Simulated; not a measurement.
# Two structures of LaP: comparison of enthalpies under pressure from a Python script

Wanted for two structures of LaP: a comparison of enthalpies under pressure.

Program: an electronic-structure code through its Python package. Level of theory: DFT PBE, plane waves, PAW. These are calculated values, not measurements.

### 1 The system

LaP F-43m: It takes space group F-43m (No. 216, cubic). Conventional cell: a = 6.440 Å, b = 6.440 Å, c = 6.440 Å, α = 90.00°, β = 90.00°, γ = 90.00°. La (site symmetry -43m) has 4 P at 2.79 Å as nearest neighbours. P (site symmetry -43m) is surrounded by 4 La at 2.79 Å.

LaP Pm-3m: Symmetry: Pm-3m, No. 221, cubic system. Conventional cell: a = 3.700 Å, b = 3.700 Å, c = 3.700 Å, α = 90.00°, β = 90.00°, γ = 90.00°. La (site symmetry m-3m) is surrounded by 8 P at 3.20 Å. Around P (site symmetry m-3m) lie 8 La at 3.20 Å.

No structure file is read: the coordinates are typed or built in the script.

### 2 Script

The input, transition.py:

```python
import warnings

import dft as az
import numpy as np
import pandas as pd


def zincblende(A, B, a):
    return (
        az.Lattice.fcc(a)
        .space_group(216)
        .atom(A, [0, 0, 0])
        .atom(B, [0.25, 0.25, 0.25])
        .primitive()
    )


def cscl(A, B, a):
    return (
        az.Lattice.cubic(a)
        .space_group(221)
        .atom(A, [0, 0, 0])
        .atom(B, [0.5, 0.5, 0.5])
    )


def ground_state(name, crystal, pressure=0.0):
    calc = (
        crystal.calculation()
        .basis(510)
        .functional(az.Functional.PBE)
        .kpoints(spacing=0.3)
        .occupations('cold', width=0.1)
    )
    calc = calc.relax(force_tolerance=0.03, cell=True, pressure=pressure)
    return calc.run()


def volume_per_atom(outcome):
    return abs(np.linalg.det(outcome.lattice.cell_ang)) / len(outcome.lattice.sites)


def main() -> None:
    warnings.simplefilter('ignore', az.DeckWarning)

    phases = {}
    phases['zincblende'] = zincblende('La', 'P', 6.44)
    phases['CsCl'] = cscl('La', 'P', 3.7)

    pressures = [0, 5, 10, 20]
    enthalpy, volume = {name: [] for name in phases}, {name: [] for name in phases}
    for p in pressures:
        for name, crystal in phases.items():
            o = ground_state(name, crystal, pressure=p)
            volume[name].append(volume_per_atom(o))
            enthalpy[name].append(o.report['energy_sigma0_ev'] / len(o.lattice.sites) + p * volume[name][-1] / 160.21766)
    gap = np.array(enthalpy['CsCl']) - np.array(enthalpy['zincblende'])
    rows = [(p, va, vb, 1000 * d) for p, va, vb, d in zip(pressures, volume['zincblende'], volume['CsCl'], gap)]
    print(pd.DataFrame(rows, columns=['P (GPa)', 'V zincblende (A^3/atom)', 'V CsCl (A^3/atom)', 'H(CsCl) - H(zincblende) (meV/atom)']).round(4).to_string(index=False))
    crossings = [p0 - g0 * (p1 - p0) / (g1 - g0) for p0, p1, g0, g1 in zip(pressures, pressures[1:], gap, gap[1:]) if g0 * g1 < 0]
    print('crossing near', [round(float(p), 1) for p in crossings], 'GPa') if crossings else print('no crossing in this range')


if __name__ == '__main__':
    main()
```

### 3 What the engine is handed

The package turns the script's settings into the engine's input (first run):

```yaml
crystal:
  lattice:
    bravais: fcc
    a: 6.44
  space_group: 216
  atoms:
    - { symbol: La, position: [0.0, 0.0, 0.0] }
    - { symbol: P, position: [0.25, 0.25, 0.25] }
  reduce_to_primitive: true
basis:
  ecutwfc: 510.0
kpoints:
  mp_grid:
    kspacing: 0.3
hamiltonian:
  xc: pbe
scf:
  occupations:
    method: cold
    width: 0.1
relax:
  f_tol: 0.03
  cell:
    p_target: 0.0
```

### 4 Running it

Run with:

```bash
$ python transition.py
```

The program printed:

```text
 P (GPa)  V zincblende (A^3/atom)  V CsCl (A^3/atom)  H(CsCl) - H(zincblende) (meV/atom)
       0                  36.3190            24.1488                            -77.4755
       5                  33.1599            22.7149                           -428.7916
      10                  30.9121            21.6094                           -736.1171
      20                  27.7304            19.9833                          -1263.1187
no crossing in this range
```

Run time: 57 s. Hardware: 1 thread of Arm Neoverse V2, shared host; peak memory 0.49 GiB.

Lines on the test bed's own set-up are left out of the output.

### 5 The runs side by side

From the records of these 8 runs:

```tsv
run	space group at the end	pressure asked (GPa)	energy from run 2 (meV/atom)	final volume (Å³/atom)	pressure (GPa)	SCF cycles in all	CPU time (s)
1	F-43m	0	77.48	36.32	0.02	28	9.4
2	Pm-3m	0	0.00	24.15	0.00	25	5
3	F-43m	5	123.69	33.16	5.00	22	7
4	Pm-3m	5	20.86	22.71	4.96	26	5.2
5	F-43m	10	227.01	30.91	9.97	27	8.8
6	Pm-3m	10	71.52	21.61	9.99	24	4.8
7	F-43m	20	517.55	27.73	19.97	26	8.6
8	Pm-3m	20	221.50	19.98	19.99	30	6.2
```

Energies are extrapolated to zero smearing width, as in the script. 

Enthalpy H = E + pV of the second structure less the first:

```tsv
pressure (GPa)	ΔH (meV/atom)
0	-77.5
5	-428.8
10	-736.1
20	-1263.1
```

### 6 Path of the relaxation of run 3

The steps of the relaxation:

| step | energy from step 1 (eV/cell) | largest force component (eV/Å) | pressure (GPa) | volume (Å³) |
| --- | --- | --- | --- | --- |
| 1 | 0.0000 | 0.0000 | 4.57 | 66.77 |
| 2 | 0.0318 | 0.0000 | 5.54 | 65.76 |
| 3 | 0.0135 | 0.0000 | 5.00 | 66.32 |
| 4 | 0.0135 | 0.0000 | 5.00 | 66.32 |

Step 1 is the start. Step 4 repeats the geometry before it on a plane-wave basis chosen anew for that cell, so its energy need not be comparable with the rows above. Step 2 was tried and not accepted.

Lengths and angles in the start's conventional setting:

«Before» is this run's own start.

|  | before | after | change |
| --- | --- | --- | --- |
| a (Å) | 6.440 | 6.425 | -0.2 % |
| b (Å) | 6.440 | 6.425 | -0.2 % |
| c (Å) | 6.440 | 6.425 | -0.2 % |
| volume (Å³/atom) | 33.39 | 33.16 | -0.7 % |
| shortest distance (Å) | 2.789 | 2.782 | -0.2 % |
| space group (0.01 Å) | F-43m | F-43m | same |

Forces and stress were held to the start's 24 operations: a distortion of lower symmetry was not tested.

Under a set pressure the enthalpy E + pV is minimised, so E itself may rise.

### 7 The relaxation of run 8, step by step

The steps of the relaxation:

```
step  energy from step 1 (eV/cell)  largest force component (eV/Å)  pressure (GPa)  volume (Å³)
   1                        0.0000                          0.0000           -3.17        50.65
   2                        0.0969                          0.0000            9.03        43.60
   3                        0.5850                          0.0000           24.49        38.76
   4                        0.4077                          0.0000           19.69        40.05
   5                        0.4185                          0.0000           19.99        39.97
   6                        0.4187                          0.0000           19.99        39.97
```

Step 1 is the start. Step 6 repeats the geometry before it on a plane-wave basis chosen anew for that cell, so its energy need not be comparable with the rows above.

«Before» is this run's own start.

|  | before | after | change |
| --- | --- | --- | --- |
| a (Å) | 3.700 | 3.419 | -7.6 % |
| b (Å) | 3.700 | 3.419 | -7.6 % |
| c (Å) | 3.700 | 3.419 | -7.6 % |
| volume (Å³/atom) | 25.33 | 19.98 | -21.1 % |
| shortest distance (Å) | 3.204 | 2.961 | -7.6 % |
| space group (0.01 Å) | Pm-3m | Pm-3m | same |

Forces and stress were held to the start's 48 operations: a distortion of lower symmetry was not tested.

Under a set pressure the enthalpy E + pV is minimised, so E itself may rise.

### 8 Outcome

| quantity | value |
| --- | --- |
| runs compared | 8 |
| crossing of the enthalpies | none in the range |

The second structure (Pm-3m) stays lower over the whole range, and pressure widens its lead. In run 3, the volume shrank by 0.7 % over 1 move under the 5 GPa asked, and the space group stayed F-43m. In run 8, the volume shrank by 21.1 % over 4 moves under the 20 GPa asked, and the space group stayed Pm-3m. What to keep in mind:
- At a fixed pressure a relaxation lowers the enthalpy F + PV, while F alone can rise.
- For the metals among these cells the mesh is coarse, so their volumes and pressures are rough.
- Only these two structures are compared, at zero temperature and with their symmetry kept; either may be hypothetical, and another phase may be lower than both. Differences under about 40 meV an atom lie within the error of mesh and functional.
- The cells are prototypes set up for this calculation and needn't exist.
